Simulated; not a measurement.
# GaSe: search for lower mean-field states, by script

Wanted for GaSe: a search for lower mean-field states.

Computed with an electronic-structure code, driven from Python. Level of theory: B3LYP/def2-SVP.

## (1) Starting point

Bond lengths: Ga1–Se2 2.320 Å.

The script holds or builds the structure itself.

## (2) The code

run_states.py reads:

```python
"""Restricted and unrestricted solutions of GaSe, stretched and not."""

import dft as az
import numpy as np

BASIS_SET = "def2-SVP"
XC = "b3lyp"


def main() -> None:
    geometry_ang = [
        ("Ga", (0.0, 0.0, 0.0)),
        ("Se", (0.0, 0.0, 2.32)),
    ]
    molecule = az.Crystal.molecule()
    for symbol, xyz in geometry_ang:
        molecule = molecule.atom(symbol, xyz)
    symbols = [site.symbol for site in molecule.cartesian_sites]

    start = np.array([site.position_ang for site in molecule.cartesian_sites])
    for factor in [1.0, 1.25, 1.6]:
        xyz = (start - start.mean(axis=0)) * factor
        scaled = az.Crystal.molecule()
        for symbol, place in zip(symbols, xyz):
            scaled = scaled.atom(symbol, place.tolist())
        base = (
            scaled.calculation()
            .basis(gaussian=BASIS_SET)  # atom-centred Gaussian functions
            .functional(XC)
            .spin("collinear", total=1)  # two spin channels
        )
        for search in ("off", "standard"):
            try:
                r = base.scf(lower_state_search=search).run(threads=1).report
            except az.DftError as error:
                print(f"x{factor} search {search}: {type(error).__name__}")
                continue
            state = r["mean_field"]["state"]
            print(f"all distances x{factor}, search {search:8s} E = {r['free_energy_ev']:.5f} eV  <S^2> = {abs(state['spin_squared']):.3f}  other states met: {len(r['mean_field']['others'])}")


if __name__ == "__main__":
    main()
```

## (3) Launch

On the command line:

```sh
> python run_states.py
```

Standard output:

```text
all distances x1.0, search off      E = -117715.39108 eV  <S^2> = 0.755  other states met: 0
all distances x1.0, search standard E = -117715.39108 eV  <S^2> = 0.755  other states met: 4
all distances x1.25, search off      E = -117714.88446 eV  <S^2> = 0.756  other states met: 0
all distances x1.25, search standard E = -117714.88446 eV  <S^2> = 0.756  other states met: 6
all distances x1.6, search off      E = -117713.57455 eV  <S^2> = 0.819  other states met: 0
all distances x1.6, search standard E = -117713.57455 eV  <S^2> = 0.819  other states met: 13
```

It took 34 s on 1 thread of Arm Neoverse V2, shared host; peak memory 0.26 GiB.

Lines on the test bed's own set-up are left out of the output.

## (4) What each run gave

The 6 runs, in the order started:

```tsv
run	search	energy from run 1 (eV)	<S²>	SCF cycles	CPU time (s)
1	off	0.0000	0.76	24	1.6
2	standard	0.0000	0.76	48	6.5
3	off	0.5066	0.76	26	2.2
4	standard	0.5066	0.76	64	7.8
5	off	1.8165	0.82	29	1.6
6	standard	1.8165	0.82	131	13
```

## (5) Summary of results

```
                       quantity  value
lower state found by the search   none
                  runs compared      6
```

**Reading.** The search finds no state below that of the single start. The dearest, run 6, took some 8.5 times as long as run 1. Caveats:
- The count of other states can hold repeated and symmetry-equivalent ends of the search; scaling all distances is a test, and for more than two atoms no physical path.
- The species is open-shell (spin multiplicity 2).
- b3lyp holds the VWN-RPA fit, as in Gaussian; the form of ORCA and Turbomole is b3lyp5.
- The spin state was assumed, and another may lie lower.
